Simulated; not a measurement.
# Hf: a trial structure relaxed

The task: take a trial cell of Hf to zero force and stress.

Program: an electronic-structure code. Level of theory: DFT PBE, scalar-relativistic, plane waves, PAW. These are calculated values, not measurements.

## (1) Starting point

The structure is orthorhombic, space group Cmme (No. 67). Conventional cell: a = 6.346 Å, b = 6.396 Å, c = 8.808 Å, α = 90.00°, β = 90.00°, γ = 90.00°. Hf (site symmetry mm2) is surrounded by 10 Hf at 3.07 to 3.49 Å. Around Hf (site symmetry mm2) lie 5 Hf at 2.26 to 2.40 Å. Hf (site symmetry mm2) has 1 Hf at 2.26 Å in its first shell of neighbours. Around Hf (site symmetry 222) lie 4 Hf at 2.40 Å.

As a file:

```xyz
8
Lattice="3.1730 -3.1982 0.0000 3.1730 3.1982 0.0000 0.0000 0.0000 8.8083" Properties=species:S:1:pos:R:3 pbc="T T T"
Hf    3.1730   -1.5991    6.1490
Hf    3.1730    1.5991    2.6592
Hf    3.1730   -1.5991    0.8209
Hf    3.1730    1.5991    7.9873
Hf    3.1730   -1.5991    3.0794
Hf    3.1730    1.5991    5.7289
Hf    4.7595    0.0000    0.0000
Hf    1.5865    0.0000    0.0000
```

The cell is invented: one element on all sites of the BaCoS2 type (Cmme, No. 67). Its size is a rough estimate.

## (2) A first look at the guess

File input.yaml:

```yaml
crystal:
  lattice:
    - [3.17297592, -3.19824626, 0.0]
    - [3.17297592, 3.19824626, 0.0]
    - [0.0, 0.0, 8.80825614]
  atoms:
    - { symbol: Hf, position: [0.75, 0.25, 0.69809999] }
    - { symbol: Hf, position: [0.25, 0.75, 0.30190001] }
    - { symbol: Hf, position: [0.75, 0.25, 0.09320001] }
    - { symbol: Hf, position: [0.25, 0.75, 0.90679999] }
    - { symbol: Hf, position: [0.75, 0.25, 0.3496] }
    - { symbol: Hf, position: [0.25, 0.75, 0.6504] }
    - { symbol: Hf, position: [0.75, 0.75, 0.0] }
    - { symbol: Hf, position: [0.25, 0.25, 0.0] }
basis:
  ecutwfc: 420
kpoints:
  mp_grid: { grid: [4, 4, 2] }
hamiltonian:
  xc: pbe
scf:
  occupations: { method: gaussian, width: 0.1 }
  lower_state_search: "off"
output:
  forces: true
  stress: true
  eigenvalues: true
```

On the command line:

```sh
$ dft run input.yaml --threads 1 --pin off --max-ram 2560MiB --backend cpu --events-out ev --progress --plain --runs-dir out
```

Standard output (excerpt; [...] marks lines left out):

```text
[...]
SCF converged after 12 iterations
Free energy (F): -125754.359617 eV
[...]
E sigma→0 (E₀):  -125754.339230 eV
Entropy (-TS):   -0.040773 eV (-5.097 meV/atom)
Fermi energy:    19.491952 eV
[...]
--- Forces (eV/Å), atoms counted from 1 ---
  atom   1  Hf     0.00000000     0.00000000     1.81788511
  atom   2  Hf     0.00000000     0.00000000    -1.81788511
  atom   3  Hf     0.00000000     0.00000000     0.01405994
  atom   4  Hf     0.00000000     0.00000000    -0.01405994
  atom   5  Hf     0.00000000     0.00000000     6.17221082
  atom   6  Hf     0.00000000     0.00000000    -6.17221082
  atom   7  Hf     0.00000000     0.00000000     0.00000000
  atom   8  Hf     0.00000000     0.00000000     0.00000000
[...]
--- Stress (GPa, compression-positive) ---
       25.769608       0.000000       0.000000
        0.000000      25.867461       0.000000
        0.000000       0.000000      14.211134
  P = ⅓ Tr σ = 21.9494 GPa (219.494 kbar)
--- Band table (eV; the first three rows and the last of 14) ---
[...]
```

Run time: 23 s. Hardware: 1 thread of Intel Xeon at 2.70GHz, shared host; peak memory 0.59 GiB.

The probe gives pressure 21.9 GPa, largest force 6.17 eV/Å, gap on this mesh none (metal). A cheap, loose relaxation comes first.

## (3) Coarse relaxation

Edit input.yaml of step 2 so:

```diff
@@ -27 +27,6 @@
   eigenvalues: true
+relax:
+  adjacent_minimum: "off"
+  f_tol: 0.04
+  max_steps: 70
+  cell: { stress_tol: 0.4 }
```

On the command line:

```sh
$ dft run input.yaml --threads 1 --pin off --max-ram 2560MiB --backend cpu --events-out ev --progress --plain --runs-dir out
```

Standard output:

```text
Warning: RAYON_NUM_THREADS=1 ignored (pool sized by the plan → 1); use --threads N
Engine: dft, x86_64-unknown-linux-gnu
Pseudopotentials: kind: paw
Pseudopotential: Hf, paw, valence charge 26, recommended cutoff 420 eV (normal), Hf.paw
Functional definition: PBE
  parameter kappa = 0.804
  parameter beta = 0.06672455060314922
  exchange = pbe_x(kappa = kappa, mu = beta*pi^2/3)
  correlation = pbe_c(beta = beta)
Crystal: 8 atoms, lattice volume = 178.772 Å³
Basis set: ecut = 420 eV, 3513 PW (Γ), exchange–correlation on 64×64×120 points (8 copies of the dense FFT grid, shifted against one another)
Bands: 125, of which v1, the nominal top of the filled ones, is band 104 counted from 1 (103 counted from 0)
Symmetry: 8 space group operations
Space group: Cmme (ITA 67), of the structure as read, at distance tolerance 5.6e-5 Å
k-points: 14 of 32
Non-local potential: Hf, projectors of the file, l = 0: 3, l = 1: 2, l = 2: 2, l = 3: 3
PAW form: soft (Blöchl's): semilocal exchange-correlation on the pseudo side does not see the compensation charge
PAW one-centre angular grid: Hf, 590 points (default); XC on 64 Gauss nodes
Initial density: superposition of atomic densities (neutral atoms: chi_scale 0, normalization atom), corrected by the library's trained network
Initial wavefunctions: pseudopotential atomic-orbital guess
Functional: x = pbe(κ = 0.804, μ = 0.2195149727645171), c = pbe(β = 0.06672455060314922)
SCF iter   1: F=—  HF=-125754.723782 eV  |F-HF|=—  |Δ(HF+E_count)|=         —  Δρ=1.79e-2  dr2=2.06e0  ethr=1.77e-3  ⟨swp⟩=5.9  Hψ=5595  notcnv=0  defer=5
preconditioner: auto → Kerker (q_TF=auto, 2.798 Å⁻¹)  [metal: Δε(μ)=0.018 eV  Ē_g=17.242 eV  σ=0.100 eV  W_gap=0.10  n_scr=58 (ndim 8)  ℏωp=38.5 eV  f_vac=0.001  D(μ)=8.16/eV (n_scr^D=60)]
SCF iter   2: F=—  HF=-125754.499488 eV  |F-HF|=—  |Δ(HF+E_count)|=   2.24e-1  Δρ=1.12e-2  dr2=8.55e-1  ethr=9.88e-4  ⟨swp⟩=1.9  Hψ=2098  notcnv=0  defer=137
SCF iter   3: F=—  HF=-125754.400682 eV  |F-HF|=—  |Δ(HF+E_count)|=   9.88e-2  Δρ=3.34e-3  dr2=6.70e-2  ethr=4.11e-4  ⟨swp⟩=2.0  Hψ=2710  notcnv=0  defer=137
SCF iter   4: F=—  HF=-125754.361355 eV  |F-HF|=—  |Δ(HF+E_count)|=   3.93e-2  Δρ=1.76e-3  dr2=1.62e-2  ethr=3.22e-5  ⟨swp⟩=2.3  Hψ=3004  notcnv=0  defer=137
SCF iter   5: F=—  HF=-125754.360041 eV  |F-HF|=—  |Δ(HF+E_count)|=   1.31e-3  Δρ=7.21e-4  dr2=1.71e-3  ethr=7.81e-6  ⟨swp⟩=2.0  Hψ=3038  notcnv=0  defer=137
SCF iter   6: F=—  HF=-125754.359840 eV  |F-HF|=—  |Δ(HF+E_count)|=   2.01e-4  Δρ=4.26e-4  dr2=3.99e-4  ethr=8.24e-7  ⟨swp⟩=2.3  Hψ=3043  notcnv=0  defer=137
SCF iter   7: F=—  HF=-125754.359360 eV  |F-HF|=—  |Δ(HF+E_count)|=   4.80e-4  Δρ=2.24e-4  dr2=1.74e-4  ethr=1.92e-7  ⟨swp⟩=2.9  Hψ=3110  notcnv=0  defer=137
SCF iter   8: F=—  HF=-125754.359379 eV  |F-HF|=—  |Δ(HF+E_count)|=   1.89e-5  Δρ=6.35e-5  dr2=1.27e-5  ethr=8.38e-8  ⟨swp⟩=2.0  Hψ=3036  notcnv=0  defer=137
SCF iter   9: F=—  HF=-125754.359617 eV  |F-HF|=—  |Δ(HF+E_count)|=   2.38e-4  Δρ=2.73e-5  dr2=1.80e-6  ethr=6.10e-9  ⟨swp⟩=2.5  Hψ=3219  notcnv=0  defer=171
SCF iter  10: F=—  HF=-125754.359617 eV  |F-HF|=—  |Δ(HF+E_count)|=   4.59e-7  Δρ=1.59e-5  dr2=5.43e-7  ethr=8.66e-10  ⟨swp⟩=3.4  Hψ=3894  notcnv=0  defer=171
SCF iter  11: F=—  HF=-125754.359617 eV  |F-HF|=—  |Δ(HF+E_count)|=   5.06e-7  Δρ=1.03e-5  dr2=2.26e-7  ethr=2.61e-10  ⟨swp⟩=3.4  Hψ=3496  notcnv=0  defer=171
SCF iter  12: F=-125754.359617 eV  HF=-125754.359617 eV  |F-HF|=3.76e-8  |Δ(HF+E_count)|=   8.65e-8  Δρ=4.11e-6  dr2=3.39e-8  ethr=4.81e-11  ⟨swp⟩=13.6  Hψ=10265  notcnv=0
SCF 1 converged in 12 iterations: F = -125754.359617 eV  dr2 = 3.39e-8
relax step   1: F+E_penalty+E_count = -125754.35961653 eV  Δ(F+E_penalty+E_count) = +0.000e0 eV  max|allowed force component| = 6.172e0 eV/Å  Δτ_max = 0.0000 Å  P = +21.949 GPa  Ω = 178.772 Å³  (12 SCF iters, dr2 threshold 1.00e-7 eV, accepted)
[... from here on, the SCF cycles and remarks between the steps are left out ...]
relax step   2: F+E_penalty+E_count = -125758.14508205 eV  Δ(F+E_penalty+E_count) = -3.785e0 eV  max|allowed force component| = 3.883e0 eV/Å  Δτ_max = 0.1946 Å  P = +9.976 GPa  Ω = 191.873 Å³  energy of the carried Pulay correction = -7.370e-3 eV  (11 SCF iters, dr2 threshold 8.00e-7 eV, accepted)
relax step   3: F+E_penalty+E_count = -125760.46215587 eV  Δ(F+E_penalty+E_count) = -2.317e0 eV  max|allowed force component| = 2.603e0 eV/Å  Δτ_max = 0.1948 Å  P = +4.460 GPa  Ω = 197.966 Å³  energy of the carried Pulay correction = -1.062e-2 eV  (10 SCF iters, dr2 threshold 8.00e-7 eV, accepted)
relax step   4: F+E_penalty+E_count = -125761.98571165 eV  Δ(F+E_penalty+E_count) = -1.524e0 eV  max|allowed force component| = 1.260e0 eV/Å  Δτ_max = 0.1993 Å  P = +1.598 GPa  Ω = 200.845 Å³  energy of the carried Pulay correction = -1.212e-2 eV  (11 SCF iters, dr2 threshold 8.00e-7 eV, accepted)
relax step   5: F+E_penalty+E_count = -125763.02463319 eV  Δ(F+E_penalty+E_count) = -1.039e0 eV  max|allowed force component| = 1.568e0 eV/Å  Δτ_max = 0.2000 Å  P = +1.155 GPa  Ω = 198.014 Å³  energy of the carried Pulay correction = -1.065e-2 eV  (10 SCF iters, dr2 threshold 8.00e-7 eV, accepted)
relax step   6: F+E_penalty+E_count = -125764.64413699 eV  Δ(F+E_penalty+E_count) = -1.620e0 eV  max|allowed force component| = 2.873e0 eV/Å  Δτ_max = 0.1954 Å  P = +0.645 GPa  Ω = 197.864 Å³  energy of the carried Pulay correction = -1.057e-2 eV  (11 SCF iters, dr2 threshold 8.00e-7 eV, accepted)
relax step   7: F+E_penalty+E_count = -125766.15615972 eV  Δ(F+E_penalty+E_count) = -1.512e0 eV  max|allowed force component| = 1.021e0 eV/Å  Δτ_max = 0.1948 Å  P = -1.270 GPa  Ω = 197.958 Å³  energy of the carried Pulay correction = -1.062e-2 eV  (10 SCF iters, dr2 threshold 8.00e-7 eV, accepted)
relax step   8: F+E_penalty+E_count = -125766.78564960 eV  Δ(F+E_penalty+E_count) = -6.295e-1 eV  max|allowed force component| = 6.384e-1 eV/Å  Δτ_max = 0.1853 Å  P = -1.406 GPa  Ω = 193.473 Å³  energy of the carried Pulay correction = -8.234e-3 eV  (11 SCF iters, dr2 threshold 8.00e-7 eV, accepted)
relax step   9: F+E_penalty+E_count = -125766.87165126 eV  Δ(F+E_penalty+E_count) = -8.600e-2 eV  max|allowed force component| = 6.781e-1 eV/Å  Δτ_max = 0.2000 Å  P = +2.196 GPa  Ω = 185.189 Å³  energy of the carried Pulay correction = -3.676e-3 eV  (9 SCF iters, dr2 threshold 8.00e-7 eV, accepted)
relax step  10: F+E_penalty+E_count = -125767.25641153 eV  Δ(F+E_penalty+E_count) = -3.848e-1 eV  max|allowed force component| = 1.578e0 eV/Å  Δτ_max = 0.1951 Å  P = +3.897 GPa  Ω = 179.747 Å³  energy of the carried Pulay correction = -5.670e-4 eV  (10 SCF iters, dr2 threshold 8.00e-7 eV, accepted)
relax step  11: F+E_penalty+E_count = -125767.76890561 eV  Δ(F+E_penalty+E_count) = -5.125e-1 eV  max|allowed force component| = 7.741e-1 eV/Å  Δτ_max = 0.1318 Å  P = +2.634 GPa  Ω = 179.364 Å³  energy of the carried Pulay correction = -3.446e-4 eV  (10 SCF iters, dr2 threshold 8.00e-7 eV, accepted)
relax step  12: F+E_penalty+E_count = -125767.25414174 eV  Δ(F+E_penalty+E_count) = +5.148e-1 eV  max|allowed force component| = 1.874e0 eV/Å  Δτ_max = 0.1929 Å  P = -2.558 GPa  Ω = 186.665 Å³  energy of the carried Pulay correction = -4.503e-3 eV  (9 SCF iters, dr2 threshold 8.00e-7 eV, rejected (line search))
relax step  13: F+E_penalty+E_count = -125767.91446943 eV  Δ(F+E_penalty+E_count) = -1.456e-1 eV  max|allowed force component| = 7.817e-2 eV/Å  Δτ_max = 0.0692 Å  P = +1.085 GPa  Ω = 180.610 Å³  energy of the carried Pulay correction = -1.067e-3 eV  (12 SCF iters, accepted)
relax step  14: F+E_penalty+E_count = -125767.91805363 eV  Δ(F+E_penalty+E_count) = -3.584e-3 eV  max|allowed force component| = 2.756e-2 eV/Å  Δτ_max = 0.0176 Å  P = -0.472 GPa  Ω = 183.584 Å³  energy of the carried Pulay correction = -2.769e-3 eV  (8 SCF iters, dr2 threshold 8.00e-7 eV, accepted)
relax step  15: F+E_penalty+E_count = -125767.92256634 eV  Δ(F+E_penalty+E_count) = -4.513e-3 eV  max|allowed force component| = 1.327e-2 eV/Å  Δτ_max = 0.0128 Å  P = -0.038 GPa  Ω = 182.591 Å³  energy of the carried Pulay correction = -2.204e-3 eV  (7 SCF iters, dr2 threshold 8.00e-7 eV, accepted)
relax step  16: F+E_penalty+E_count = -125768.09021516 eV  Δ(F+E_penalty+E_count) = -1.676e-1 eV  max|allowed force component| = 1.677e-2 eV/Å  Δτ_max = 0.0000 Å  P = +1.221 GPa  Ω = 182.591 Å³  stress off target by 3.34e0 GPa  SCF on the basis re-selected at this cell (its energy is not comparable with the rows above)  (8 SCF iters)
relax step  17: F+E_penalty+E_count = -125768.13727889 eV  Δ(F+E_penalty+E_count) = -4.706e-2 eV  max|allowed force component| = 2.851e-2 eV/Å  Δτ_max = 0.0299 Å  P = +0.844 GPa  Ω = 183.468 Å³  energy of the carried Pulay correction = -2.807e-4 eV  (8 SCF iters, dr2 threshold 8.00e-7 eV, accepted)
relax step  18: F+E_penalty+E_count = -125768.15028730 eV  Δ(F+E_penalty+E_count) = -1.301e-2 eV  max|allowed force component| = 7.967e-2 eV/Å  Δτ_max = 0.0295 Å  P = +0.078 GPa  Ω = 185.154 Å³  energy of the carried Pulay correction = -7.830e-4 eV  (8 SCF iters, dr2 threshold 8.00e-7 eV, accepted)
relax step  19: F+E_penalty+E_count = -125768.15372680 eV  Δ(F+E_penalty+E_count) = -3.440e-3 eV  max|allowed force component| = 4.483e-2 eV/Å  Δτ_max = 0.0274 Å  P = -0.080 GPa  Ω = 185.266 Å³  energy of the carried Pulay correction = -7.817e-4 eV  (8 SCF iters, dr2 threshold 3.97e-7 eV, accepted)
relax step  20: F+E_penalty+E_count = -125768.15428658 eV  Δ(F+E_penalty+E_count) = -5.598e-4 eV  max|allowed force component| = 2.121e-2 eV/Å  Δτ_max = 0.0083 Å  P = +0.017 GPa  Ω = 185.155 Å³  energy of the carried Pulay correction = -7.584e-4 eV  (8 SCF iters, dr2 threshold 1.26e-7 eV, accepted)
relax step  21: F+E_penalty+E_count = -125768.15497370 eV  Δ(F+E_penalty+E_count) = -6.871e-4 eV  max|allowed force component| = 2.179e-2 eV/Å  Δτ_max = 0.0000 Å  P = +0.015 GPa  Ω = 185.155 Å³  stress off target by 4.43e-2 GPa  SCF on the basis re-selected at this cell (its energy is not comparable with the rows above)  (4 SCF iters)
basis re-selected at this cell: Δ(F+E_penalty+E_count) = -6.871e-4 eV, ΔP = -0.002 GPa vs the last step (what re-selecting the basis moved, of the pressure what is left beyond the Pulay correction that the steps carried, after the strain that the cell walked since its last selection, with what the two solves' SCF thresholds leave and, on support functions, any second-order correction that the steps lacked; it is no measure of the basis error at this ecutwfc). The dense FFT grid was sized anew with the basis: this SCF ran on 27×27×80 points, the steps before it on 30×30×75, so part of this shift can come from that change (see relax.cell in the input reference). This SCF's stress stands 4.43e-2 GPa from its target on what of the cell is left free (relax.cell.stress_tol is 4.00e-1 GPa) and its largest allowed force component is 2.18e-2 eV/Å (relax.f_tol is 4.00e-2 eV/Å): within both
SCF converged after 4 iterations
Free energy (F): -125768.154974 eV
Harris-Foulkes:  -125768.154974 eV  (|F-HF|=6.80e-9)
Internal energy: -125768.106990 eV  (E = F + TS)
E sigma→0 (E₀):  -125768.130982 eV
Entropy (-TS):   -0.047984 eV (-5.998 meV/atom)
Fermi energy:    18.865695 eV
--- Per-component energies (eV) ---
  E_band       = 118.831536
  E_kinetic    = 3402.721919
  E_local      = -42523.661994  (includes V_loc(G=0)·N_el)
  E_nonlocal   = -9954.236501
  E_hartree    = 19977.263259
  E_xc         = -2402.366870
  E_vxc        = -2131.571222  (∫ρ·V_xc dr)
  E_paw        = -55424.008857  (= ΣΔE_a)
  E_vpaw       = 11371.055256  (= ΣTr[D̂ρ^β])
  E_aug_tail   = -0.000010  (compensation charges beyond the density's cutoff)
  E_ewald      = -38843.817936
  E_smearing   = -0.047984  (= −TS)
  E_closure    = 0.000000  (closes the sum)
  Σ components = -125768.154974   (vs F -125768.154974, Δ=0.00e0)
--- Forces (eV/Å), atoms counted from 1 ---
  atom   1  Hf     0.00000000     0.00000000     0.00501756
  atom   2  Hf     0.00000000     0.00000000    -0.00501756
  atom   3  Hf     0.00000000     0.00000000     0.02178913
  atom   4  Hf     0.00000000     0.00000000    -0.02178913
  atom   5  Hf     0.00000000     0.00000000     0.00928977
  atom   6  Hf     0.00000000     0.00000000    -0.00928977
  atom   7  Hf     0.00000000     0.00000000     0.00000000
  atom   8  Hf     0.00000000     0.00000000     0.00000000
  max |Σ_I F_I| component: 1.73e-18 eV/Å
--- Stress (GPa, compression-positive) ---
        0.000776       0.000000       0.000000
        0.000000       0.000007       0.000000
        0.000000       0.000000       0.044303
  P = ⅓ Tr σ = 0.0150 GPa (0.150 kbar)
--- Band table (eV; the first three rows and the last of 14) ---
  k-point 0: bands = ["-43.0857", "-43.0842", "-42.8631", "-42.8287", "-42.6777", "-42.5490", "-42.5342", "-42.4984", "-11.9382", "-11.9038", "-11.9038", "-11.8579", "-11.7945", "-11.7945", "-11.7785", "-11.7785", "-11.7526", "-11.7052", "-11.5367", "-11.5367", "-11.4685", "-11.3192", "-11.3192", "-11.2070", "-11.2070", "-11.2027", "-11.1396", "-11.1396", "-11.1226", "-10.8936", "-10.7792", "-10.7792", "6.9109", "6.9132", "6.9213", "6.9213", "6.9224", "6.9224", "6.9275", "6.9276", "6.9370", "6.9374", "6.9548", "6.9548", "6.9548", "6.9548", "7.1223", "7.1405", "7.1405", "7.1470", "7.1512", "7.1551", "7.1551", "7.1559", "7.1682", "7.1912", "7.1912", "7.1914", "7.1948", "7.1948", "7.3803", "7.3866", "7.3894", "7.3894", "7.4045", "7.4202", "7.4202", "7.4293", "7.4417", "7.4417", "7.4445", "7.4445", "7.4451", "7.4550", "7.4550", "7.4552", "7.4569", "7.4575", "7.4575", "7.4585", "7.4625", "7.4693", "7.4693", "7.4710", "7.4785", "7.4919", "7.4973", "7.4973", "11.9502", "13.5117", "13.5866", "15.5004", "15.7931", "16.2477", "16.9697", "17.3145", "17.3475", "17.6870", "17.6871", "17.7830", "17.9649", "18.0051", "18.8515", "19.1013", "19.4148", "19.4148", "19.7745", "19.7745", "20.2609", "20.2609", "20.5964", "20.6907", "20.9427", "21.0226", "21.0226", "21.0854", "21.4078", "21.4423", "21.4423", "21.8735", "22.9732", "23.5482", "23.5482", "23.7882", "24.0914"]
[... 3 lines left out ...]
--- Relaxed structure (19 steps of the walk, 18 accepted, 2 SCFs on fresh bases) ---
  F+E_penalty+E_count = -125768.15497370 eV   max|allowed force component| = 2.179e-2 eV/Å   (the final SCF, on the basis selected at the relaxed cell)
  cell:  # Å, volume = 185.1546 Å³
    - [2.8345419598429604, -2.8345573449963277, 0.0]
    - [2.8345419598429604, 2.8345573449963277, 0.0]
    - [0.0, 0.0, 11.5222278873165]
  atoms:
    - { symbol: Hf, position: [0.75, 0.24999999999999994, 0.7066937535828693] }
    - { symbol: Hf, position: [0.24999999999999994, 0.75, 0.2933062464171307] }
    - { symbol: Hf, position: [0.75, 0.24999999999999994, 0.19202892105178793] }
    - { symbol: Hf, position: [0.24999999999999994, 0.75, 0.8079710789482123] }
    - { symbol: Hf, position: [0.75, 0.24999999999999994, 0.43644850263228246] }
    - { symbol: Hf, position: [0.24999999999999994, 0.75, 0.5635514973677174] }
    - { symbol: Hf, position: [0.7500000000000001, 0.7500000000000001, 1.4155270674932146e-19] }
    - { symbol: Hf, position: [0.25, 0.25, 1.4155270674932146e-19] }
```

Run time: 8.9 min. Hardware: 1 thread of Intel Xeon at 2.70GHz, shared host; peak memory 0.61 GiB.

The steps of the relaxation:

```
step  energy from step 1 (eV/cell)  largest force component (eV/Å)  pressure (GPa)  volume (Å³)
   1                        0.0000                          6.1722           21.95       178.77
   2                       -3.7855                          3.8831            9.98       191.87
   3                       -6.1025                          2.6027            4.46       197.97
   4                       -7.6261                          1.2598            1.60       200.84
   5                       -8.6650                          1.5679            1.15       198.01
   6                      -10.2845                          2.8734            0.64       197.86
   7                      -11.7965                          1.0208           -1.27       197.96
   8                      -12.4260                          0.6384           -1.41       193.47
   9                      -12.5120                          0.6781            2.20       185.19
  10                      -12.8968                          1.5778            3.90       179.75
  11                      -13.4093                          0.7741            2.63       179.36
  12                      -12.8945                          1.8744           -2.56       186.67
  13                      -13.5549                          0.0782            1.08       180.61
  14                      -13.5584                          0.0276           -0.47       183.58
  15                      -13.5629                          0.0133           -0.04       182.59
  16                      -13.7306                          0.0168            1.22       182.59
  17                      -13.7777                          0.0285            0.84       183.47
  18                      -13.7907                          0.0797            0.08       185.15
  19                      -13.7941                          0.0448           -0.08       185.27
  20                      -13.7947                          0.0212            0.02       185.15
  21                      -13.7954                          0.0218            0.02       185.15
```

Step 1 is the start. Steps 16, 21 each repeat the geometry before them on a plane-wave basis chosen anew, so the energy can jump there without any move. Step 12 was tried and not accepted.

Lengths and angles in the start's conventional setting:

|  | before | after | change |
| --- | --- | --- | --- |
| a (Å) | 6.346 | 5.669 | -10.7 % |
| b (Å) | 6.396 | 5.669 | -11.4 % |
| c (Å) | 8.808 | 11.522 | +30.8 % |
| volume (Å³/atom) | 22.35 | 23.14 | +3.6 % |
| shortest distance (Å) | 2.258 | 2.816 | +24.7 % |
| space group (0.01 Å) | Cmme | P4/nmm | changed |

[end of part 1 of 2]
